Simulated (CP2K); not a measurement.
# B2H3OF (SMILES OBBF) at GFN1-xTB

Aim: the vertical ionisation energy of B2H3OF at GFN1-xTB, from 2 runs. 

Program for the calculation: CP2K 2026.2.

3 further runs of the same task are left out: 3 set aside as unsound or not needed.

## (1) The molecule

B2H3OF has 7 atoms, charge 0, and is taken as a singlet. As SMILES, `OBBF`. Geometry: relaxed at GFN2-xTB. This is one conformer, not always the lowest.

Bond lengths: O1–B2 1.336 Å, B2–B3 1.688 Å, B3–F4 1.324 Å, O1–H5 0.958 Å, B2–H6 1.184 Å, B3–H7 1.186 Å. Angles: O1–B2–B3 128.4°, B2–B3–F4 122.7°, O1–B2–H6 112.0°, B3–B2–H6 119.6°, B2–O1–H5 118.6°, B2–B3–H7 124.5°, F4–B3–H7 112.7°.

## (2) A single-point energy at GFN1-xTB

run.inp reads:

```
&FORCE_EVAL
  METHOD QUICKSTEP
  &DFT
    # Quickstep
    &QS
      METHOD XTB
      EPS_DEFAULT 1.0E-10
      &XTB
        GFN_TYPE 1
        CHECK_ATOMIC_CHARGES F
      &END
    &END
    # isolated system
    &POISSON
      PERIODIC NONE
      POISSON_SOLVER ANALYTIC
    &END
    # SCF settings
    &SCF
      SCF_GUESS ATOMIC
      EPS_SCF 1.0E-07
      MAX_SCF 50
      &OT
        MINIMIZER CG
        PRECONDITIONER FULL_ALL
      &END
      &OUTER_SCF
        EPS_SCF 1.0E-07
        MAX_SCF 10
      &END
    &END
    &PRINT
      &MOMENTS
        PERIODIC F
        REFERENCE COM
        MAX_MOMENT 1
      &END
      &MO_CUBES
        NLUMO 3
        NHOMO -1
        WRITE_CUBE F
      &END
      &HIRSHFELD OFF
      &END
    &END
  &END
  &SUBSYS
    &CELL
      ABC 11.1 11.2 9.9
      PERIODIC NONE
    &END
    &COORD
      O      4.641655     6.840210     4.761285
      B      5.841675     6.369850     5.113165
      B      6.410585     4.782580     5.032855
      F      7.092595     4.319550     3.997225
      H      4.007405     6.234990     4.374085
      H      6.532295     7.215550     5.571685
      H      6.300615     3.984450     5.902775
    &END
  &END
&END

&GLOBAL
  PROJECT run
  RUN_TYPE ENERGY
  PRINT_LEVEL MEDIUM
&END
```

The run is started by

```sh
$ OMP_NUM_THREADS=1 cp2k.psmp -i run.inp > run.out 2>&1
```

Standard output (excerpt; [...] marks lines left out):

```text
CP2K| version string:                                       CP2K version 2026.2
[...]
 GLOBAL| Method name                                                        CP2K
[...]
 GLOBAL| Run type                                                         ENERGY
[...]
                             - Atoms:                                          7
[...]
                             - Spherical basis functions:                     22
[...]
 Number of electrons:                                                         22
[...]
     1 OT CG       0.15E+00    0.0     0.10099919       -14.2067148460 -1.42E+01
[...]
    13 OT CG       0.99E-01    0.0     0.00000006       -14.3134599758 -8.35E-13
  *** SCF run converged in    13 steps ***
[...]
 TB_DIPOLE| Moment [Debye]         -1.35650229      -0.37266098       0.48817375
 TB_DIPOLE| Derivative [a.u.]       0.00000000       0.00000000       0.00000000
[...]
 ENERGY| Total FORCE_EVAL ( QS ) energy [hartree]            -14.313459975770119
[...]
```

It took 0.38 s on 1 thread of Arm Neoverse V2, shared host.

## (3) The doublet cation

job.inp reads:

```
&GLOBAL
 PROJECT_NAME job
 RUN_TYPE ENERGY
 PRINT_LEVEL MEDIUM
&END GLOBAL

&FORCE_EVAL
 METHOD Quickstep
 &DFT
  CHARGE 1
  MULTIPLICITY 2
  UKS T
  &QS
   METHOD XTB
   EPS_DEFAULT 1.0E-10
   &XTB
    GFN_TYPE 1
    CHECK_ATOMIC_CHARGES F
   &END XTB
  &END QS
  &POISSON
   PERIODIC NONE
   POISSON_SOLVER ANALYTIC
  &END POISSON
  &SCF
   SCF_GUESS ATOMIC
   EPS_SCF 1.0E-07
   MAX_SCF 80
   &DIAGONALIZATION
    ALGORITHM STANDARD
   &END DIAGONALIZATION
   &MIXING
    METHOD BROYDEN_MIXING
    ALPHA 0.2
    NBUFFER 8
   &END MIXING
  &END SCF
  &PRINT
   &MOMENTS
    PERIODIC F
    REFERENCE COM
    MAX_MOMENT 1
   &END MOMENTS
   &MO ON
    ENERGIES T
    OCCUPATION_NUMBERS T
    NDIGITS 6
    &EACH
     QS_SCF 0
    &END EACH
    ADD_LAST NUMERIC
   &END MO
   &HIRSHFELD OFF
   &END HIRSHFELD
  &END PRINT
 &END DFT
 &SUBSYS
  &CELL
   ABC 11.1 11.2 9.9
   PERIODIC NONE
  &END CELL
  &COORD
   O      4.641655     6.840210     4.761285
   B      5.841675     6.369850     5.113165
   B      6.410585     4.782580     5.032855
   F      7.092595     4.319550     3.997225
   H      4.007405     6.234990     4.374085
   H      6.532295     7.215550     5.571685
   H      6.300615     3.984450     5.902775
  &END COORD
 &END SUBSYS
&END FORCE_EVAL
```

The run is started by

```sh
$ OMP_NUM_THREADS=1 cp2k.psmp -i job.inp -o job.out
```

Standard output (excerpt; [...] marks lines left out):

```text
CP2K| version string:                                       CP2K version 2026.2
[...]
 GLOBAL| Method name                                                        CP2K
[...]
 GLOBAL| Run type                                                         ENERGY
[...]
                             - Atoms:                                          7
[...]
                             - Spherical basis functions:                     22
[...]
 Number of electrons:                                                         11
[...]
     1 NoMix/Diag. 0.20E+00    0.0     0.59609167       -13.5820493414 -1.36E+01
[...]
    77 Broy./Diag. 0.20E+00    0.0     0.00000007       -13.7637483400  3.37E-09
  *** SCF run converged in    77 steps ***
[...]
 TB_DIPOLE| Moment [Debye]         -1.07959456      -0.04310945       2.63478350
 TB_DIPOLE| Derivative [a.u.]       0.00000000       0.00000000       0.00000000
[...]
 ENERGY| Total FORCE_EVAL ( QS ) energy [hartree]            -13.763748340007790
[...]
```

Run time: 0.34 s. Hardware: 1 thread of Arm Neoverse V2, shared host.

## (4) What came out

Level: GFN1-xTB.

| quantity | value |
| --- | --- |
| singlet B2H3OF: total energy | -14.31346 Eh |
| singlet B2H3OF: dipole moment (from atomic charges alone) | 1.49 D |
| singlet B2H3OF: HOMO energy | -11.40 eV |
| singlet B2H3OF: dispersion energy | -3.37 kJ/mol |
| doublet cation: total energy | -13.76375 Eh |
| doublet cation: HOMO energy (highest over α and β) | -18.52 eV |
| doublet cation: dispersion energy | -3.37 kJ/mol |
| vertical ionisation energy (to the doublet cation) | 14.958 eV |

Removing an electron at fixed nuclei costs 14.96 eV (1443 kJ/mol). No empirical shift is applied, and without it xTB methods put this difference several eV too high. The dipole (singlet B2H3OF) comes from point charges on the atoms alone, without atomic dipoles, so it is partial.
